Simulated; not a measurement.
# TaMnP: the cost of one run

Method: DFT r²SCAN, scalar-relativistic, plane waves, PAW.

### Step 1. The system as given

Symmetry: Pnma, No. 62, orthorhombic system. Conventional cell: a = 6.216 Å, b = 3.485 Å, c = 7.331 Å, α = 90.00°, β = 90.00°, γ = 90.00°. Around Ta (site symmetry m) lie 5 P at 2.58 to 2.65 Å and 6 Mn at 2.78 to 2.96 Å. Mn (site symmetry m) has 4 P at 2.31 to 2.39 Å and 2 Mn at 2.62 Å as nearest neighbours. P (site symmetry m) has 4 Mn at 2.31 to 2.39 Å and 5 Ta at 2.58 to 2.65 Å as nearest neighbours.

Coordinates:

```
Ta Mn P
1.0
     6.21581    0.00000    0.00000
     0.00000    3.48458    0.00000
     0.00000    0.00000    7.33127
Ta Mn P
4 4 4
Direct
  0.53499 0.25000 0.83209
  0.03499 0.25000 0.66791
  0.46501 0.75000 0.16791
  0.96501 0.75000 0.33209
  0.64121 0.25000 0.44189
  0.14121 0.25000 0.05811
  0.35879 0.75000 0.55811
  0.85879 0.75000 0.94189
  0.26817 0.25000 0.36572
  0.76817 0.25000 0.13428
  0.73183 0.75000 0.63428
  0.23183 0.75000 0.86572
```

This cell comes from an earlier session at r²SCAN: 13.233 Å³/atom at -0.02 GPa, on a 6×10×6 mesh.

### Step 2. Antiferromagnetic, in the cell as typed

File input.yaml:

```yaml
crystal:
  lattice:
    - [6.2158093235, 0.0, 0.0]
    - [0.0, 3.4845792129, 0.0]
    - [0.0, 0.0, 7.3312702965]
  atoms:
    - { symbol: Ta, position: [0.5349930692, 0.25, 0.8320914943] }
    - { symbol: Ta, position: [0.0349930692, 0.25, 0.6679085057] }
    - { symbol: Ta, position: [0.4650069308, 0.75, 0.1679085057] }
    - { symbol: Ta, position: [0.9650069308, 0.75, 0.3320914943] }
    - { symbol: Mn, position: [0.6412092825, 0.25, 0.4418874214], spin: 3.5 }
    - { symbol: Mn, position: [0.1412092825, 0.25, 0.0581125786], spin: 3.5 }
    - { symbol: Mn, position: [0.3587907175, 0.75, 0.5581125786], spin: -3.5 }
    - { symbol: Mn, position: [0.8587907175, 0.75, 0.9418874214], spin: -3.5 }
    - { symbol: P, position: [0.2681730352, 0.25, 0.3657225811] }
    - { symbol: P, position: [0.7681730352, 0.25, 0.1342774189] }
    - { symbol: P, position: [0.7318269648, 0.75, 0.6342774189] }
    - { symbol: P, position: [0.2318269648, 0.75, 0.8657225811] }
basis:
  ecutwfc: 500
  ecutrho_ratio: 4
kpoints:
  mp_grid: { grid: [6, 10, 6] }
hamiltonian:
  xc: r2scan
scf:
  occupations: { method: gaussian, width: 0.05 }
  lower_state_search: "off"
output:
  forces: true
  stress: true
  eigenvalues: true
  populations: true
magnetization:
  spin_polarized: true
```

Command:

```
> dft run input.yaml --threads 8 --pin off --max-ram 22528MiB --backend cpu --events-out ev --progress --plain --runs-dir out
```

Q: Estimate wall time and peak memory on 8 threads of Arm Neoverse V2, shared host.

About 2.7 min, with a peak of 2.8 GiB.
